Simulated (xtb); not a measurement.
# Ge2H6Te (SMILES [GeH3][Te][GeH3]) at GFN2-xTB, part 2 of 2

xtb 6.7.1. Earlier steps stand in the parts before.

### 3 The distorted shape, same level

The input, .CHRG:

```
0
```

The input, .UHF:

```
0
```

The input, mol.coord:

```
$coord
     -1.606246418945      1.717791282903     -1.366555447023  ge
      2.870136825069     -0.082361823416     -1.169457012225  te
      1.767859576575     -2.828133882497      2.646844896457  ge
     -3.523751517602     -0.424591224585     -1.775303207780  h
     -1.689037210191      4.113555828085     -4.276261247416  h
     -2.229667067459      3.115621697289      1.101804816963  h
      4.168945590524     -4.298340807456      3.342075137707  h
     -0.373389095239     -4.667593292208      1.964842738080  h
      0.935435218677     -1.157049070490      4.871430490367  h
$end
```

Run with:

```bash
$ xtb --grad --gfn2 -- mol.coord > run.log
```

What it wrote:

```text
* xtb version 6.7.1
   ID    Z sym.   atoms
    1   32 ge     1, 3
    2   52 te     2
    3    1 h      4-9

           -------------------------------------------------
          |                Calculation Setup                |
           -------------------------------------------------

          program call               : xtb --grad --gfn2 -- mol.coord
          coordinate file            : mol.coord
          omp threads                :                     1

molecular fragmentation (1/2 indicates fragments):
111112111
# atoms in fragment 1/2:     8     1
 fragment masses (1/2) :      277.90        1.01
CMA distance (Bohr)    :   5.153
constraining FC (au)   :  0.0500

           -------------------------------------------------
          |                 G F N 2 - x T B                 |
           -------------------------------------------------

      * Hamiltonian:
        H0-scaling (s, p, d)           1.850000    2.230000    2.230000
        zeta-weighting                 0.500000
      * Dispersion:
        s8                             2.700000
        a1                             0.520000
        a2                             5.000000
        s9                             5.000000
      * Repulsion:
        kExp                           1.500000    1.000000
        rExp                           1.000000
      * Coulomb:
        alpha                          2.000000
        third order                    shell-resolved
        anisotropic                    true
        a3                             3.000000
        a5                             4.000000
        cn-shift                       1.200000
        cn-exp                         4.000000
        max-rad                        5.000000

          ...................................................
          :                      SETUP                      :
          :.................................................:
          :  # basis functions                  36          :
          :  # atomic orbitals                  33          :
          :  # shells                           15          :
          :  # electrons                        20          :
          :  max. iterations                   250          :
          :  Hamiltonian                  GFN2-xTB          :
          :  restarted?                      false          :
          :  GBSA solvation                  false          :
          :  PC potential                    false          :
          :  electronic temp.          300.0000000     K    :
          :  accuracy                    1.0000000          :
          :  -> integral cutoff          0.2500000E+02      :
          :  -> integral neglect         0.1000000E-07      :
          :  -> SCF convergence          0.1000000E-05 Eh   :
          :  -> wf. convergence          0.1000000E-03 e    :
          :  Broyden damping             0.4000000          :
          :  net charge                          0          :
          :  unpaired electrons                  0          :
          ...................................................

 iter      E             dE          RMSdq      gap      omega  full diag
   1     -9.8039796 -0.980398E+01  0.109E+01    1.75       0.0  T
   2     -8.9321643  0.871815E+00  0.220E+01    4.03       1.0  T
   3    -10.0175013 -0.108534E+01  0.631E+00    3.69       1.0  T
   4    -10.0192572 -0.175594E-02  0.278E+00    3.33       1.0  T
   5    -10.0142046  0.505257E-02  0.285E+00    3.27       1.0  T
   6    -10.0286775 -0.144729E-01  0.905E-01    3.40       1.0  T
   7    -10.0296913 -0.101381E-02  0.441E-01    3.53       1.0  T
   8    -10.0301113 -0.420015E-03  0.328E-01    3.46       1.0  T
   9    -10.0303340 -0.222643E-03  0.738E-02    3.49       1.0  T
  10    -10.0303411 -0.713082E-05  0.290E-02    3.50       1.2  T
  11    -10.0303415 -0.386292E-06  0.132E-02    3.50       2.5  T
  12    -10.0303415 -0.508706E-07  0.923E-03    3.49       3.6  T
  13    -10.0303416 -0.469809E-07  0.442E-03    3.49       7.5  T
  14    -10.0303416 -0.760714E-08  0.117E-03    3.49      28.4  T
  15    -10.0303416 -0.113573E-08  0.202E-04    3.49     165.2  T
  16    -10.0303416 -0.483542E-10  0.941E-05    3.49     354.3  T

   *** convergence criteria satisfied after 16 iterations ***

         #    Occupation            Energy/Eh            Energy/eV
      -------------------------------------------------------------
         1        2.0000           -0.8231099             -22.3980
       ...           ...                  ...                  ...
         4        2.0000           -0.4549172             -12.3789
         5        2.0000           -0.4535699             -12.3423
         6        2.0000           -0.4476120             -12.1801
         7        2.0000           -0.4263888             -11.6026
         8        2.0000           -0.4053914             -11.0313
         9        2.0000           -0.4009639             -10.9108
        10        2.0000           -0.3694628             -10.0536 (HOMO)
        11                         -0.2410515              -6.5593 (LUMO)
        12                         -0.2005973              -5.4585
        13                         -0.1563365              -4.2541
        14                         -0.1390754              -3.7844
        15                         -0.1364876              -3.7140
       ...                                ...                  ...
        33                          1.2585737              34.2475
      -------------------------------------------------------------
                  HL-Gap            0.1284112 Eh            3.4942 eV
             Fermi-level           -0.3052572 Eh           -8.3065 eV

 SCC (total)                   0 d,  0 h,  0 min,  0.005 sec
 SCC setup                      ...        0 min,  0.000 sec (  1.034%)
 Dispersion                     ...        0 min,  0.000 sec (  0.530%)
 classical contributions        ...        0 min,  0.000 sec (  0.173%)
 integral evaluation            ...        0 min,  0.001 sec ( 15.967%)
 iterations                     ...        0 min,  0.003 sec ( 54.805%)
 molecular gradient             ...        0 min,  0.001 sec ( 26.574%)
 printout                       ...        0 min,  0.000 sec (  0.800%)

         :::::::::::::::::::::::::::::::::::::::::::::::::::::
         ::                     SUMMARY                     ::
         :::::::::::::::::::::::::::::::::::::::::::::::::::::
         :: total energy             -10.000027781298 Eh    ::
         :: gradient norm              0.056932648475 Eh/a0 ::
         :: HOMO-LUMO gap              3.494247745854 eV    ::
         ::.................................................::
         :: SCC energy               -10.030338251019 Eh    ::
         :: -> isotropic ES           -0.006608637458 Eh    ::
         :: -> anisotropic ES          0.002185736650 Eh    ::
         :: -> anisotropic XC          0.001672107758 Eh    ::
         :: -> dispersion             -0.007445648032 Eh    ::
         :: repulsion energy           0.030310469721 Eh    ::
         :: add. restraining           0.000000000000 Eh    ::
         :: total charge               0.000000000000 e     ::
         :::::::::::::::::::::::::::::::::::::::::::::::::::::

           -------------------------------------------------
          |                Property Printout                |
           -------------------------------------------------

    * Orbital Energies and Occupations

         #    Occupation            Energy/Eh            Energy/eV
      -------------------------------------------------------------
         1        2.0000           -0.8231099             -22.3980
         2        2.0000           -0.6270449             -17.0628
         3        2.0000           -0.6191037             -16.8467
         4        2.0000           -0.4549172             -12.3789
         5        2.0000           -0.4535699             -12.3423
         6        2.0000           -0.4476120             -12.1801
         7        2.0000           -0.4263888             -11.6026
         8        2.0000           -0.4053914             -11.0313
         9        2.0000           -0.4009639             -10.9108
        10        2.0000           -0.3694628             -10.0536 (HOMO)
        11                         -0.2410515              -6.5593 (LUMO)
        12                         -0.2005973              -5.4585
        13                         -0.1563365              -4.2541
        14                         -0.1390754              -3.7844
        15                         -0.1364876              -3.7140
        16                         -0.1270573              -3.4574
        17                         -0.1137114              -3.0942
        18                         -0.0816414              -2.2216
        19                          0.0122202               0.3325
        20                          0.0152421               0.4148
        21                          0.0241358               0.6568
       ...                                ...                  ...
        33                          1.2585737              34.2475
      -------------------------------------------------------------
                  HL-Gap            0.1284112 Eh            3.4942 eV
             Fermi-level           -0.3052572 Eh           -8.3065 eV

     #   Z          covCN         q      C6AA      α(0)
     1  32 ge       3.041     0.163   212.789    28.252
     2  52 te       1.872     0.001   421.392    37.942
     3  32 ge       3.723     0.109   169.607    23.380
     4   1 h        0.928    -0.025     3.526     2.936
     5   1 h        0.246    -0.121    15.307     7.124
     6   1 h        0.928    -0.025     3.524     2.935
     7   1 h        0.929    -0.034     3.717     3.015
     8   1 h        0.928    -0.035     3.732     3.021
     9   1 h        0.928    -0.034     3.731     3.020

 Mol. C6AA /au·bohr⁶  :       3780.324640
 Mol. C8AA /au·bohr⁸  :     268369.697146
 Mol. α(0) /au        :        111.625681

Wiberg/Mayer (AO) data.
largest (>0.10) Wiberg bond orders for each atom

 ---------------------------------------------------------------------------
     #   Z sym  total        # sym  WBO       # sym  WBO       # sym  WBO
 ---------------------------------------------------------------------------
     1  32 ge   3.307 --     2 te   0.861     4 h    0.802     6 h    0.802
                             5 h    0.776
     2  52 te   2.100 --     3 ge   0.868     1 ge   0.861
     3  32 ge   3.445 --     2 te   0.868     7 h    0.850     8 h    0.840
                             9 h    0.840
     4   1 h    0.999 --     1 ge   0.802
     5   1 h    0.965 --     1 ge   0.776
     6   1 h    0.999 --     1 ge   0.802
     7   1 h    0.994 --     3 ge   0.850
     8   1 h    0.999 --     3 ge   0.840
     9   1 h    0.999 --     3 ge   0.840
 ---------------------------------------------------------------------------

Topologies differ in total number of bonds
Writing topology from bond orders to xtbtopo.mol

molecular dipole:
                 x           y           z       tot (Debye)
 q only:        0.121      -0.248       0.252
   full:       -0.143      -0.470       0.640       2.052
molecular quadrupole (traceless):
                xx          xy          yy          xz          yz          zz
 q only:        1.844       0.844      -0.758      -1.060       2.737      -1.086
  q+dip:        0.427       1.712       0.299      -0.255       4.473      -0.725
   full:        1.411       0.305      -0.362      -0.311       2.264      -1.048

           -------------------------------------------------
          | TOTAL ENERGY              -10.000027781298 Eh   |
          | GRADIENT NORM               0.056932648475 Eh/α |
          | HOMO-LUMO GAP               3.494247745854 eV   |
           -------------------------------------------------

------------------------------------------------------------------------
------------------------------------------------------------------------
 total:
 * wall-time:     0 d,  0 h,  0 min,  0.010 sec
 *  cpu-time:     0 d,  0 h,  0 min,  0.010 sec
 * ratio c/w:     1.000 speedup
 SCF:
 * wall-time:     0 d,  0 h,  0 min,  0.005 sec
 *  cpu-time:     0 d,  0 h,  0 min,  0.005 sec
 * ratio c/w:     1.000 speedup
```

Standard error:

```text
normal termination of xtb
```

It took 0.025 s on 1 thread of Intel Xeon 6975P-C (Granite Rapids), shared host.

### 4 Outcome

This closing draws on all 2 parts.

Level: GFN2-xTB.

| quantity | value |
| --- | --- |
| first shape: total energy | -10.02752 Eh |
| first shape: dipole moment | 0.82 D |
| first shape: HOMO energy | -9.94 eV |
| first shape: LUMO energy | -5.45 eV |
| first shape: HOMO–LUMO gap | 4.49 eV |
| first shape: dispersion energy | -17.38 kJ/mol |
| first shape: largest force on an atom | 0.551 eV/Å |
| first shape: mean polarisability (D4 model) | 102.9 bohr³ |
| distorted shape: total energy | -10.00003 Eh |
| distorted shape: dipole moment | 2.05 D |
| distorted shape: HOMO energy | -10.05 eV |
| distorted shape: LUMO energy | -6.56 eV |
| distorted shape: HOMO–LUMO gap | 3.49 eV |
| distorted shape: dispersion energy | -19.55 kJ/mol |
| distorted shape: largest force on an atom | 2.118 eV/Å |
| distorted shape: mean polarisability (D4 model) | 111.6 bohr³ |
| energy change with the Ge1–H5 bond stretched from 1.535 to 1.995 Å | 0.748 eV |

**Reading.** With the Ge1–H5 bond stretched from 1.535 to 1.995 Å the energy rises by 0.75 eV (72.2 kJ/mol). The first shape isn't relaxed at this level, so the change isn't measured from a minimum. The largest force (first shape) is 0.55 eV/Å: the shape isn't a stationary point for this species at this level. Mulliken charges (distorted shape) run from -0.12 on H5 to +0.16 on Ge1.
